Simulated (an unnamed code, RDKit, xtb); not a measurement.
**C4H12BNO: ranking a sample of isomers**

A sample of isomers of C4H12BNO is drawn. Aim: find which of them has the lowest free energy at 298.15 K, then its properties. The sample is small against all isomers, and the most stable one of this formula need not be in it.

Plan: many cheap relaxations first (GFN2-xTB), then density-functional screening, relaxation at B3LYP/def2-SVP, vibrations (at GFN2-xTB) and a final energy. The numbers are computed, not measured.

## 1. Possible bonding patterns

Isomers were taken from a list of plausible structures; this is a sample, not all of them. That gives 14 candidates.

```csv
label,SMILES,spin
c068,C[NH2+][B@H-](O)C1CC1,singlet
c083,C=C(OC)[B@H-](C)[NH3+],singlet
c127,CB(N)OC(C)C,singlet
c268,C=CCC[NH2+][BH2-]O,singlet
c281,CCNBOCC,singlet
c633,CCCNBOC,singlet
c707,CC1(C)[NH2+][BH2-]CO1,singlet
c729,C=CC[NH2+][BH2-]OC,singlet
c766,COCBN(C)C,singlet
c771,C=C[C@@H](C)[B@@H-]([NH3+])O,singlet
c784,[NH3+][BH2-][C@@H]1CCCO1,singlet
c794,CC(C)COBN,singlet
c936,CC(C)([BH2-][NH3+])C=O,singlet
c984,[NH3+][B@H-](O)C1CCC1,singlet
```

Candidates are built by distance geometry, with a force field where one applies, in up to four conformers (letters a to d).

## 2. First filter: tight binding

All 52 starts are relaxed the same way. One of them, c127d (taken from a list of plausible isomers, embedded by distance geometry and UFF), in full:

File start.xyz:

```xyz
19
c127d
C     -0.669180    -1.036052     1.984141
C      0.820808     0.891173    -0.413134
C      0.793290     2.365658    -0.319610
C      1.768611     0.367866    -1.494227
B      0.740580    -0.968180     1.180171
N      1.523123    -2.230082     0.758764
O      1.318090     0.370650     0.854571
H     -1.021450    -0.013084     2.212442
H     -0.476322    -1.598879     2.952409
H     -1.345762    -1.605862     1.365377
H      2.398879    -2.156317     1.308581
H      0.962939    -3.020987     1.126770
H     -0.186533     0.487999    -0.648112
H      0.091742     2.720479     0.481989
H      1.765479     2.800305    -0.149326
H      0.393848     2.776922    -1.296145
H      1.455619     0.826371    -2.492774
H      1.799488    -0.700470    -1.563114
H      2.798315     0.726005    -1.295540
```

The run is started by

```console
$ xtb start.xyz --gfn 2 --opt
```

The program printed (excerpt; [...] marks lines left out):

```text
* xtb version 6.7.1
[...]
          :  # basis functions                  40          :
[...]
          :  # electrons                        42          :
[...]
          :  Hamiltonian                  GFN2-xTB          :
[...]
          :  net charge                          0          :
          :  unpaired electrons                  0          :
[...]
   *** convergence criteria satisfied after 11 iterations ***
[...]
   *** GEOMETRY OPTIMIZATION CONVERGED AFTER 34 ITERATIONS ***
[...]
   *** convergence criteria satisfied after 3 iterations ***
[...]
         ::                     SUMMARY                     ::
         :::::::::::::::::::::::::::::::::::::::::::::::::::::
         :: total energy             -22.972115250713 Eh    ::
         :: gradient norm              0.000656370723 Eh/a0 ::
         :: HOMO-LUMO gap              6.885561733260 eV    ::
         ::.................................................::
         :: SCC energy               -23.261142982614 Eh    ::
         :: -> isotropic ES            0.059047781908 Eh    ::
         :: -> anisotropic ES          0.008275293876 Eh    ::
         :: -> anisotropic XC          0.008108280145 Eh    ::
         :: -> dispersion             -0.010639768219 Eh    ::
         :: repulsion energy           0.289027731901 Eh    ::
         :: add. restraining           0.000000000000 Eh    ::
         :: total charge               0.000000000000 e     ::
         :::::::::::::::::::::::::::::::::::::::::::::::::::::
[...]
        21        2.0000           -0.3769357             -10.2569 (HOMO)
        22                         -0.1238959              -3.3714 (LUMO)
[...]
     #   Z          covCN         q      C6AA      α(0)
     1   6          3.671    -0.196    24.639     7.115
     2   6          3.734     0.119    18.715     6.174
     3   6          3.752    -0.116    22.783     6.807
     4   6          3.753    -0.115    22.761     6.803
     5   5          2.535     0.353    17.447     7.205
     6   7          2.562    -0.360    29.294     8.038
     7   8          1.639    -0.353    19.967     6.032
     8   1          0.925     0.025     2.664     2.552
     9   1          0.925     0.020     2.731     2.584
    10   1          0.925     0.026     2.645     2.543
    11   1          0.860     0.160     1.334     1.809
    12   1          0.861     0.157     1.357     1.825
    13   1          0.923     0.018     2.761     2.598
    14   1          0.925     0.041     2.433     2.439
[...]
     #   Z sym  total        # sym  WBO       # sym  WBO       # sym  WBO
 ---------------------------------------------------------------------------
     1   6      3.970 --     9      0.989     8      0.980     5      0.978
                            10      0.976
     2   6      3.954 --     4      1.001     3      0.997     7      0.970
                            13      0.962
     3   6      3.996 --     2      0.997    16      0.986    15      0.986
                            14      0.986
     4   6      3.995 --     2      1.001    17      0.987    18      0.986
                            19      0.986
     5   5      3.446 --     6      1.271     7      1.142     1      0.978
     6   7      3.291 --     5      1.271    12      0.964    11      0.959
     7   8      2.260 --     5      1.142     2      0.970
     8   1      0.999 --     1      0.980
     9   1      1.000 --     1      0.989
[...]
molecular dipole:
                 x           y           z       tot (Debye)
 q only:        0.106      -0.004       0.026
   full:       -0.004      -0.014       0.050       0.132
molecular quadrupole (traceless):
[...]
          | TOTAL ENERGY              -22.972115250713 Eh   |
          | GRADIENT NORM               0.000656370723 Eh/α |
          | HOMO-LUMO GAP               6.885561733260 eV   |
           -------------------------------------------------
[...]
```

## 3. What the search left

52 of the 52 relaxations converged; 6 ended on a minimum already found. 46 distinct structures remain, the lowest 22 here:

```csv
label,start,SMILES after,spin,energy (kcal/mol)
c794b,drawn,CC(C)COBN,singlet,0.0
c794a,drawn,CC(C)COBN,singlet,0.1
c281b,drawn,CCNBOCC,singlet,0.3
c794c,drawn,CC(C)COBN,singlet,0.4
c794d,drawn,CC(C)COBN,singlet,0.5
c281c,drawn,CCNBOCC,singlet,0.6
c281d,drawn,CCNBOCC,singlet,0.8
c633b,drawn,CCCNBOC,singlet,2.3
c633a,drawn,CCCNBOC,singlet,2.5
c633c,drawn,CCCNBOC,singlet,2.8
c633d,drawn,CCCNBOC,singlet,3.0
c127d,drawn,CB(N)OC(C)C,singlet,3.4
c127b,drawn,CB(N)OC(C)C,singlet,3.4
c281a,drawn,CCNBOCC,singlet,3.5
c127c,drawn,CB(N)OC(C)C,singlet,3.6
c766b,drawn,COCBN(C)C,singlet,35.3
c766c,drawn,COCBN(C)C,singlet,35.4
c707a,drawn,CC1(C)[NH2+][BH2-]CO1,singlet,36.2
c766a,drawn,COCBN(C)C,singlet,36.6
c984b,drawn,[NH3+][B@H-](O)C1CCC1,singlet,42.7
c984a,drawn,[NH3+][B@H-](O)C1CCC1,singlet,43.3
c784d,drawn,[NH3+][BH2-][C@@H]1CCCO1,singlet,43.9
```

## 4. Single points on the low minima

A choice of the minima (the low ones first, few conformers of a pattern, up to a cap) and the lowest that fell apart get a single point at r2SCAN-D4/def2-SVP on the tight-binding geometry, and one at HF/STO-3G for comparison. The lowest singlets are also tried as triplets at the same geometry (label ending in t). Within 30 kcal/mol but not screened, among others: c794c, c794d, c281d, c633c, c633d, c281a, c127c. The first, c794b:

File input.yaml:

```yaml
crystal:
  periodic: [false, false, false]
  atoms:
    - {symbol: C, position_ang: [0.579138, 1.354627, -0.737495]}
    - {symbol: C, position_ang: [1.341868, 0.182788, -0.126099]}
    - {symbol: C, position_ang: [2.343233, 0.666609, 0.918642]}
    - {symbol: C, position_ang: [0.359782, -0.816074, 0.497930]}
    - {symbol: B, position_ang: [-1.487019, -2.205856, -0.258204]}
    - {symbol: "N", position_ang: [-1.862504, -2.636898, 1.021216]}
    - {symbol: O, position_ang: [-0.457383, -1.368648, -0.505995]}
    - {symbol: H, position_ang: [1.259102, 2.022579, -1.261073]}
    - {symbol: H, position_ang: [0.067029, 1.920288, 0.038825]}
    - {symbol: H, position_ang: [-0.160202, 0.982718, -1.441738]}
    - {symbol: H, position_ang: [1.877587, -0.339668, -0.925109]}
    - {symbol: H, position_ang: [2.910322, -0.166373, 1.328363]}
    - {symbol: H, position_ang: [3.041339, 1.371076, 0.473261]}
    - {symbol: H, position_ang: [1.827199, 1.166368, 1.736215]}
    - {symbol: H, position_ang: [-0.256254, -0.301255, 1.249358]}
    - {symbol: H, position_ang: [0.919393, -1.615959, 1.004441]}
    - {symbol: H, position_ang: [-2.080138, -2.573912, -1.198590]}
    - {symbol: H, position_ang: [-2.633247, -3.256976, 1.186774]}
    - {symbol: H, position_ang: [-1.391156, -2.364787, 1.866216]}
basis:
  gaussian: {orbitals: def2-SVP}
hamiltonian: {xc: r2scan, dispersion: d4}
scf: {lower_state_search: "off"}
```

The run is started by

```console
$ dft run input.yaml --threads 4 --pin off --max-ram 7830MiB --events-out events.jsonl --progress --plain --runs-dir runs
```

The program printed (excerpt; [...] marks lines left out):

```text
Warning: RAYON_NUM_THREADS=4 ignored (pool sized by the plan → 4); use --threads N
Functional definition: r2SCAN
  name "r2SCAN"
[...]
1797 factors; their error is unknown
[...]
mean field -8548.20822210 eV, -314.1408579785 hartree, gradient 4.3e-6 eV, S^2 0.000000; 0 other end points of the search recorded, 0 dependent functions left out
reference -8548.20823476 eV, -314.1408584439 hartree; 28, 28 occupied and 130, 130 virtual orbitals, 1797 factors
Total energy: -8548.31072656 eV, -314.1446249478 hartree
Checks for a lower state left out: stability, starts, cluster_reference, orbital_swaps, neighbouring_geometries, increment
```

Wall time 3.6 s (4 threads of Arm Neoverse N1, shared host); peak memory 0.21 GiB.

Relative energies in kcal/mol, each column from its lowest structure that stays in one piece:

```csv
label,SMILES,spin,GFN2-xTB,HF/STO-3G,r2SCAN-D4/def2-SVP
c127d,CB(N)OC(C)C,singlet,3.4,0.0,0.0
c127b,CB(N)OC(C)C,singlet,3.4,0.6,0.8
c794a,CC(C)COBN,singlet,0.1,9.4,12.2
c794b,CC(C)COBN,singlet,0.0,10.3,13.5
c281c,CCNBOCC,singlet,0.6,9.9,18.6
c281b,CCNBOCC,singlet,0.3,11.7,20.4
c633a,CCCNBOC,singlet,2.5,12.4,21.4
c633b,CCCNBOC,singlet,2.3,13.8,23.4
c127dt,CB(N)OC(C)C,triplet,–,–,156.3
c794at,CC(C)COBN,triplet,–,–,158.0
```

Measured from c127d, GFN2-xTB misplaces c633b by 24 kcal/mol against r2SCAN-D4/def2-SVP, so minima dropped on its energies alone could hide the lowest isomer.

## 5. Third filter: density-functional geometries

3 candidates are relaxed at B3LYP/def2-SVP (chosen among the lowest in one piece, one conformer a pattern). The first, c127d:

File input.yaml:

```yaml
crystal:
  periodic: [false, false, false]
  atoms:
    - symbol: C
      position_ang: [-0.719006, -0.970031, 1.537668]
    - symbol: C
      position_ang: [0.830043, 0.648266, -0.588895]
    - symbol: C
      position_ang: [0.963931, 2.037191, 0.039407]
    - symbol: C
      position_ang: [1.485804, 0.606524, -1.969079]
    - symbol: B
      position_ang: [0.843684, -1.035942, 1.197396]
    - symbol: "N"
      position_ang: [1.676166, -1.908402, 1.912020]
    - symbol: O
      position_ang: [1.464110, -0.310425, 0.227784]
    - symbol: H
      position_ang: [-1.052540, 0.045911, 1.735522]
    - symbol: H
      position_ang: [-0.967032, -1.570013, 2.408192]
    - symbol: H
      position_ang: [-1.315855, -1.342830, 0.707464]
    - symbol: H
      position_ang: [2.658324, -1.986357, 1.717375]
    - symbol: H
      position_ang: [1.357580, -2.516983, 2.642234]
    - symbol: H
      position_ang: [-0.237934, 0.405881, -0.691814]
    - symbol: H
      position_ang: [0.516309, 2.042346, 1.030383]
    - symbol: H
      position_ang: [2.015092, 2.297946, 0.135113]
    - symbol: H
      position_ang: [0.466900, 2.780519, -0.578579]
    - symbol: H
      position_ang: [1.021707, 1.334370, -2.629138]
    - symbol: H
      position_ang: [1.378643, -0.384891, -2.401605]
    - symbol: H
      position_ang: [2.545638, 0.830436, -1.878217]
basis:
  gaussian: {orbitals: def2-SVP}
hamiltonian: {xc: {name: B3LYP}}
scf: {lower_state_search: off}
relax: {f_tol: 0.006}
```

The run is started by

```console
$ dft run input.yaml --threads 4 --pin off --max-ram 7830MiB --events-out events.jsonl --progress --plain --runs-dir runs
```

The program printed:

```text
Warning: RAYON_NUM_THREADS=4 ignored (pool sized by the plan → 4); use --threads N
The last accepted step is kept in runs//last_step.txt (removed where the run ends without a failure and the disk answers)
Functional definition: B3LYP
  name "B3LYP"
  parameter a0 = 0.2
  parameter ax = 0.72
  parameter ac = 0.81
  exchange = (1 - a0 - ax)*slater_x + ax*b88_x + a0*exact_x
  correlation = (1 - ac)*vwn_rpa_c + ac*lyp_c
these checks for a lower state are left out or cut short: stability, starts, cluster_reference, orbital_swaps, neighbouring_geometries, increment
1792 factors; integrals over basis functions are off by at most 3.2e-4 eV
mean field evaluation 1: about -8537.4834 eV, gradient 8.7e1 eV
mean field evaluation 2: about -8529.0746 eV, gradient 1.0e2 eV
mean field evaluation 4: about -8554.1218 eV, gradient 4.6e0 eV
mean field evaluation 8: about -8554.2172 eV, gradient 9.7e-2 eV
mean field evaluation 16: about -8554.2172 eV, gradient 9.7e-6 eV
mean field -8554.21718339 eV, -314.3616832330 hartree, gradient 2.2e-6 eV, S^2 0.000000; 0 other end points of the search recorded, 0 dependent functions left out
the calculation of the forces begins
reference -8554.21746883 eV, -314.3616937226 hartree; 28, 28 occupied and 130, 130 virtual orbitals, 1792 factors
relax step   1: F+E_penalty+E_count = -8554.21718339 eV  Δ(F+E_penalty+E_count) = +0.000e0 eV  max|allowed force component| = 7.608e-1 eV/Å  Δτ_max = 0.0000 Å  (16 SCF iters, accepted)
these checks for a lower state are left out or cut short: stability, starts, cluster_reference, orbital_swaps, neighbouring_geometries, increment
1792 factors; integrals over basis functions are off by at most 3.3e-4 eV
mean field -8554.27053790 eV, -314.3636439749 hartree, gradient 2.3e-6 eV, S^2 0.000000; 0 other end points of the search recorded, 0 dependent functions left out
the calculation of the forces begins
reference -8554.27082414 eV, -314.3636544942 hartree; 28, 28 occupied and 130, 130 virtual orbitals, 1792 factors
relax step   2: F+E_penalty+E_count = -8554.27053790 eV  Δ(F+E_penalty+E_count) = -5.335e-2 eV  max|allowed force component| = 2.799e-1 eV/Å  Δτ_max = 0.0337 Å  (20 SCF iters, accepted)
these checks for a lower state are left out or cut short: stability, starts, cluster_reference, orbital_swaps, neighbouring_geometries, increment
1792 factors; integrals over basis functions are off by at most 3.3e-4 eV
mean field evaluation 32: about -8554.2765 eV, gradient 2.4e-6 eV
mean field -8554.27653842 eV, -314.3638644900 hartree, gradient 2.4e-6 eV, S^2 0.000000; 0 other end points of the search recorded, 0 dependent functions left out
the calculation of the forces begins
reference -8554.27682458 eV, -314.3638750064 hartree; 28, 28 occupied and 130, 130 virtual orbitals, 1792 factors
relax step   3: F+E_penalty+E_count = -8554.27653842 eV  Δ(F+E_penalty+E_count) = -6.001e-3 eV  max|allowed force component| = 7.824e-2 eV/Å  Δτ_max = 0.0294 Å  (20 SCF iters, accepted)
[... from here on, the SCF cycles and remarks between the steps are left out ...]
relax step   4: F+E_penalty+E_count = -8554.27712714 eV  Δ(F+E_penalty+E_count) = -5.887e-4 eV  max|allowed force component| = 4.041e-2 eV/Å  Δτ_max = 0.0153 Å  (20 SCF iters, accepted)
relax step   5: F+E_penalty+E_count = -8554.27745186 eV  Δ(F+E_penalty+E_count) = -3.247e-4 eV  max|allowed force component| = 1.647e-2 eV/Å  Δτ_max = 0.0129 Å  (13 SCF iters, accepted)
relax step   6: F+E_penalty+E_count = -8554.27775584 eV  Δ(F+E_penalty+E_count) = -3.040e-4 eV  max|allowed force component| = 2.487e-2 eV/Å  Δτ_max = 0.0276 Å  (20 SCF iters, accepted)
relax step   7: F+E_penalty+E_count = -8554.27797069 eV  Δ(F+E_penalty+E_count) = -2.148e-4 eV  max|allowed force component| = 2.782e-2 eV/Å  Δτ_max = 0.0334 Å  (20 SCF iters, accepted)
relax step   8: F+E_penalty+E_count = -8554.27810145 eV  Δ(F+E_penalty+E_count) = -1.308e-4 eV  max|allowed force component| = 1.583e-2 eV/Å  Δτ_max = 0.0291 Å  (20 SCF iters, accepted)
relax step   9: F+E_penalty+E_count = -8554.27815302 eV  Δ(F+E_penalty+E_count) = -5.157e-5 eV  max|allowed force component| = 7.783e-3 eV/Å  Δτ_max = 0.0136 Å  (13 SCF iters, accepted)
relax step  10: F+E_penalty+E_count = -8554.27817955 eV  Δ(F+E_penalty+E_count) = -2.652e-5 eV  max|allowed force component| = 4.616e-3 eV/Å  Δτ_max = 0.0083 Å  (13 SCF iters, accepted)
relax step  11: F+E_penalty+E_count = -8554.27819295 eV  Δ(F+E_penalty+E_count) = -1.340e-5 eV  max|allowed force component| = 3.899e-3 eV/Å  Δτ_max = 0.0071 Å  (13 SCF iters, accepted)
relax step  12: F+E_penalty+E_count = -8554.27819116 eV  Δ(F+E_penalty+E_count) = +1.785e-6 eV  max|allowed force component| = 7.536e-3 eV/Å  Δτ_max = 0.0068 Å  (13 SCF iters, rejected (line search))
relax step  13: F+E_penalty+E_count = -8554.27819613 eV  Δ(F+E_penalty+E_count) = -3.185e-6 eV  max|allowed force component| = 6.844e-3 eV/Å  Δτ_max = 0.0033 Å  (12 SCF iters, accepted)
relax step  14: F+E_penalty+E_count = -8554.27819783 eV  Δ(F+E_penalty+E_count) = -1.702e-6 eV  max|allowed force component| = 6.151e-3 eV/Å  Δτ_max = 0.0034 Å  (13 SCF iters, accepted)
these checks for a lower state are left out or cut short: stability, starts, cluster_reference, orbital_swaps, neighbouring_geometries, increment
1792 factors; integrals over basis functions are off by at most 3.3e-4 eV
mean field -8554.27820089 eV, -314.3639255846 hartree, gradient 2.2e-6 eV, S^2 0.000000; 0 other end points of the search recorded, 0 dependent functions left out
the calculation of the forces begins
reference -8554.27848637 eV, -314.3639360758 hartree; 28, 28 occupied and 130, 130 virtual orbitals, 1792 factors
relax step  15: F+E_penalty+E_count = -8554.27820089 eV  Δ(F+E_penalty+E_count) = -3.054e-6 eV  max|allowed force component| = 1.394e-3 eV/Å  Δτ_max = 0.0011 Å  (12 SCF iters, accepted)
Total energy: -8554.27848637 eV, -314.3639360758 hartree
Atom 0 at    -0.718339    -1.028195     1.479970 Å, force    -0.000639     0.000291     0.000060 eV/Å
Atom 1 at     0.830944     0.686975    -0.563935 Å, force     0.000010    -0.001394     0.000726 eV/Å
Atom 2 at     1.012506     2.078783     0.040755 Å, force     0.000111     0.000442    -0.000319 eV/Å
Atom 3 at     1.425134     0.579065    -1.965650 Å, force     0.000045     0.000668    -0.000391 eV/Å
Atom 4 at     0.849722    -1.052086     1.216840 Å, force     0.000563     0.000804    -0.000669 eV/Å
Atom 5 at     1.697830    -1.896107     1.966066 Å, force     0.000871    -0.000970     0.000729 eV/Å
Atom 6 at     1.468369    -0.278232     0.260098 Å, force    -0.000563    -0.000218     0.000163 eV/Å
Atom 7 at    -1.072776    -0.016757     1.744174 Å, force    -0.000090    -0.000144    -0.000010 eV/Å
Atom 8 at    -1.020551    -1.705425     2.294567 Å, force     0.000089    -0.000040     0.000024 eV/Å
Atom 9 at    -1.281335    -1.328376     0.578592 Å, force     0.000157    -0.000037     0.000103 eV/Å
Atom 10 at     2.698322    -1.927357     1.808860 Å, force     0.000213     0.000406    -0.000052 eV/Å
Atom 11 at     1.366840    -2.521926     2.687046 Å, force    -0.000722    -0.000005    -0.000219 eV/Å
Atom 12 at    -0.251306     0.468505    -0.625103 Å, force    -0.000119     0.000111    -0.000088 eV/Å
Atom 13 at     0.565034     2.131731     1.045611 Å, force    -0.000120    -0.000139     0.000132 eV/Å
Atom 14 at     2.084566     2.317113     0.132581 Å, force     0.000249    -0.000009     0.000029 eV/Å
Atom 15 at     0.536704     2.848750    -0.587737 Å, force    -0.000044     0.000193    -0.000105 eV/Å
Atom 16 at     0.957001     1.303995    -2.650304 Å, force    -0.000079     0.000141    -0.000234 eV/Å
Atom 17 at     1.273833    -0.432548    -2.372584 Å, force    -0.000150    -0.000173     0.000191 eV/Å
Atom 18 at     2.509068     0.775607    -1.936615 Å, force     0.000218     0.000073    -0.000070 eV/Å
Dipole moment:    -0.031749    -0.052088     0.078911 e Å
Checks for a lower state left out: stability, starts, cluster_reference, orbital_swaps, neighbouring_geometries, increment
```

It took 66 s on 4 threads of Arm Neoverse N1, shared host; peak memory 0.43 GiB.

Energy change by step (eV): 0.0000, -0.0534, -0.0594, -0.0599, -0.0603, -0.0606, -0.0608, -0.0609, -0.0610, -0.0610, -0.0610, -0.0610, -0.0610, -0.0610, -0.0610.

After the run. Some bond lengths: C2–C3 1.528 Å, C2–C4 1.526 Å, C1–B5 1.590 Å, B5–N6 1.412 Å, C2–O7 1.420 Å, B5–O7 1.377 Å, C1–H8 1.104 Å, C1–H9 1.102 Å, C1–H10 1.104 Å, N6–H11 1.013 Å, N6–H12 1.010 Å, C2–H13 1.106 Å, C3–H14 1.101 Å, C3–H15 1.102 Å, C3–H16 1.102 Å, C4–H17 1.102 Å. Some angles: C3–C2–C4 112.4°, C3–C2–O7 109.6°, C4–C2–O7 108.1°, C1–B5–N6 120.9°, C1–B5–O7 123.3°, N6–B5–O7 115.8°, C2–O7–B5 125.7°, C2–C3–H14 110.9°, C2–C3–H15 110.2°, C2–C3–H16 111.1°.

[end of part 1 of 2]
